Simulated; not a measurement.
# GdScNb2O8: the cost of one run

Program: an electronic-structure code. Level of theory: DFT PBE+U (U_eff = 4 eV on Gd 4f), scalar-relativistic, plane waves, PAW. These are calculated values, not measurements.

**1. The system as given**

The cell holds 24 atoms (Gd2Nb4O16Sc2): a = 6.658 Å, b = 6.658 Å, c = 7.058 Å, α = 90.95°, β = 90.95°, γ = 111.25°.

Coordinates:

```xyz
24
Lattice="-0.1399 -5.4950 -3.7565 -0.1399 5.4950 -3.7565 7.0580 0.0000 -0.0558" Properties=species:S:1:pos:R:3 pbc="T T T"
Gd    4.2455   -1.3935   -4.7084
Sc    0.6993    4.0827   -4.7054
Sc    6.0606   -4.0903   -2.8587
Gd    2.5359    1.4261   -2.8048
Nb    4.3630   -1.2185   -0.9679
Nb    0.7323   -1.1824   -4.6751
Nb    6.0744    1.1899   -2.8822
Nb    2.4317    1.2096   -6.5803
O     4.1162   -0.3752   -2.6131
O     0.4482   -0.3725   -6.3829
O     0.9721   -0.3804   -3.0575
O     4.3246   -0.3116   -6.7926
O     6.3055    0.3914   -1.2284
O     2.6592    0.3975   -4.9365
O     2.4221    0.4049   -0.7420
O     5.8241    0.3327   -4.5256
O     5.6521    3.1732   -5.0753
O     2.0985   -2.2892   -5.0534
O     2.8320    3.2080   -4.3920
O     6.3160   -2.3479   -4.3864
O     4.6862    2.3211   -2.4879
O     1.1391   -3.2521   -2.4572
O     0.4638    2.2938   -3.1961
O     3.9701   -3.2024   -3.1447
```

The host was relaxed before at PBE+U (U_eff = 4 eV on Gd 4f): a = 7.252 Å, b = 11.261 Å, c = 5.183 Å, α = 90.00°, β = 132.20°, γ = 90.00° (conventional cell), 13.066 Å³/atom.

Earlier runs gave the end members, each relaxed in this structure and run in this supercell:

```
all sites taken by  free energy (eV)  volume (Å³/atom)  gap on the mesh (eV)
                Gd        -64652.106            13.066                  3.69
                Sc        -35864.693            11.267                  3.37
```

**2. 2 Gd, 2 Sc, cell and atoms relaxed**

input.yaml

```yaml
crystal:
  lattice:
    - [-0.139932066, -5.4949545705, -3.7564574949]
    - [-0.139932066, 5.4949545705, -3.7564574949]
    - [7.0580443215, 0.0, -0.0557937972]
  atoms:
    - { symbol: Gd, position: [0.7488634659, 0.4952635621, 0.6261730727], spin: 7.0 }
    - { symbol: Sc, position: [0.2538888584, 0.9968839189, 0.1238800667] }
    - { symbol: Sc, position: [0.7462121546, 0.0018340064, 0.8735062988] }
    - { symbol: Gd, position: [0.2407921556, 0.5003217041, 0.3739881474], spin: 7.0 }
    - { symbol: Nb, position: [0.2350829706, 0.0133303077, 0.6230847313] }
    - { symbol: Nb, position: [0.7289177469, 0.5137366844, 0.1283953134] }
    - { symbol: Nb, position: [0.2688566798, 0.4854011134, 0.8755822846] }
    - { symbol: Nb, position: [0.7629852075, 0.9831150462, 0.3791502792] }
    - { symbol: O, position: [0.3775170728, 0.3092379394, 0.5968098327] }
    - { symbol: O, position: [0.8827697805, 0.814972803, 0.0971672676] }
    - { symbol: O, position: [0.4404323556, 0.3712103287, 0.1538143304] }
    - { symbol: O, position: [0.9276541389, 0.870948712, 0.6483784316] }
    - { symbol: O, position: [0.1212049428, 0.1924329594, 0.8996004286] }
    - { symbol: O, position: [0.6179170821, 0.6902479348, 0.4026941804] }
    - { symbol: O, position: [0.0593479335, 0.1330262603, 0.3469892814] }
    - { symbol: O, position: [0.5657995328, 0.6263450863, 0.8488069391] }
    - { symbol: O, position: [0.3806634723, 0.9581374585, 0.8273515699] }
    - { symbol: O, position: [0.8785217563, 0.4619203902, 0.3238916171] }
    - { symbol: O, position: [0.2895419534, 0.8733505808, 0.4243027106] }
    - { symbol: O, position: [0.7906798755, 0.3633959978, 0.9177518803] }
    - { symbol: O, position: [0.1149208943, 0.537320319, 0.6768817862] }
    - { symbol: O, position: [0.6216945183, 0.0298521892, 0.1743102703] }
    - { symbol: O, position: [0.2160884407, 0.6335175432, 0.0825573529] }
    - { symbol: O, position: [0.705669261, 0.1228829866, 0.5789158752] }
basis:
  ecutwfc: 420
kpoints:
  mp_grid: { grid: [2, 2, 2] }
hamiltonian:
  xc: pbe
  hubbard: { sites: [{ species: Gd, l: f, u_eff: 4.0 }] }
scf:
  occupations: { method: gaussian, width: 0.02 }
  lower_state_search: "off"
output:
  forces: true
  stress: true
  eigenvalues: true
  populations: true
  hubbard: { sites: [{ species: Gd, l: f }] }
magnetization:
  spin_polarized: true
relax:
  adjacent_minimum: "off"
  f_tol: 0.03
  max_steps: 45
  cell: { stress_tol: 0.2 }
```

Run with:

```sh
dft run input.yaml --threads 8 --pin off --max-ram 14336MiB --backend cpu --events-out ev --progress --plain --runs-dir out
```

What time and memory should one allow on 8 threads of Intel Xeon 6975P-C (Granite Rapids), shared host?

About 32 s, with a peak of 2 GiB.
